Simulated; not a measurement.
# SiGeHO (doublet): inputs that go wrong at a displaced geometry (v2)

2 inputs are run for SiGeHO (doublet) as typed; the log has to tell whether the result can be used and what must change.

Computed with an electronic-structure code, Gaussian basis. Level: the settings change from run to run.

23 further runs of the same task are left out: 1 for a known fault of the program, 7 that didn't finish, 15 set aside as unsound or not needed. Runs told in other sessions of the task aren't counted.

## (1) The system

The geometry is a PBE0/def2-TZVP stationary point (not a proven minimum) with its atoms shifted at random (size 0.100 Å). No spin-orbit coupling is included. The filled d shell of Ge may be among the frozen orbitals whatever the setting's name suggests.

4 atoms, charge 0, spin multiplicity 2.

Atoms are counted from 1 here; the program's logs count them from 0.

Bond lengths: Ge1–Si2 2.190 Å, Si2–O3 1.645 Å, O3–H4 0.908 Å. Angles: Ge1–Si2–O3 172.5°, Si2–O3–H4 117.7°.

## (2) Attempt 1

in.yaml reads:

```yaml
crystal:
  periodic: [false, false, false]
  atoms:
    - {symbol: Ge, position_ang: [0.064574, -0.140438, 2.560913]}
    - {symbol: Si, position_ang: [-0.100319, -0.229014, 0.379317]}
    - {symbol: O, position_ang: [-0.023664, -0.217397, -1.263471]}
    - {symbol: H, position_ang: [0.059409, 0.586849, -1.676759]}
basis:
  gaussian: {orbitals: aug-cc-pVDZ}
magnetization: {spin_polarized: false, initial_magnetization: 1}
correlation: {active_space: {window: {electrons: 3, orbitals: 3}, places: [1, 2]}}
```

Command:

```bash
$ dft run in.yaml --threads 1 --pin off --events-out ev --progress --plain --max-ram 2393MiB
```

Output:

```text
Error: invalid value for `correlation.active_space`: name one of window, places and ras
```

Run time: 0.03 s. Hardware: 1 thread of Arm Neoverse V1, shared host.

**Diagnosis.** The run was refused. The active space is defined twice. Fix: keep one definition.

## (3) Attempt 2

in.yaml reads:

```yaml
crystal:
  periodic: [false, false, false]
  atoms:
    - {symbol: Ge, position_ang: [0.064574, -0.140438, 2.560913]}
    - {symbol: Si, position_ang: [-0.100319, -0.229014, 0.379317]}
    - {symbol: O, position_ang: [-0.023664, -0.217397, -1.263471]}
    - {symbol: H, position_ang: [0.059409, 0.586849, -1.676759]}
basis:
  gaussian: {orbitals: 6-31G}
magnetization: {spin_polarized: false, initial_magnetization: 1}
correlation: {method: CCSDT(Q), electrons: outside_noble_gas}
output: {forces: true}
```

The command is unchanged.

Output:

```text
Error: YAML parse error: error: line 11 column 23: unknown variant `CCSDT(Q)`, expected one of mp2, rpa, ccsd, ccsd_t, bccd, bccd_t, ccsdt, ccsdt_q, ccsdt_q_b, ccsdtq, fci, sc_nevpt2, fic_nevpt4_sd, fic_mrcisd_q, fic_mrcisd_q_relaxed
  --> <input>:11:23
   |
 9 |   gaussian: {orbitals: 6-31G}
10 | magnetization: {spin_polarized: false, initial_magnetization: 1}
11 | correlation: {method: CCSDT(Q), electrons: outside_noble_gas}
   |                       ^ unknown variant `CCSDT(Q)`, expected one of mp2, rpa, ccsd, ccsd_t, bccd, bccd_t, ccsdt, ccsdt_q, ccsdt_q_b, ccsdtq, fci, sc_nevpt2, fic_nevpt4_sd, fic_mrcisd_q, fic_mrcisd_q_relaxed
12 | output: {forces: true}
   |
```

Wall time 0.03 s (1 thread of Arm Neoverse V1, shared host).

What is wrong: The run was refused. The method's name isn't one that the program knows. Cure: name one from the list in the message.

## (4) How the runs ended

| attempt | level | ended | cause | time |
| --- | --- | --- | --- | --- |
| 1 | CASSCF(3,3)/aug-cc-pVDZ | refused | the active space is defined twice | 0.03 s |
| 2 | 'CCSDT(Q)'/6-31G | refused | the method's name isn't one that the program knows | 0.03 s |

2 refused.
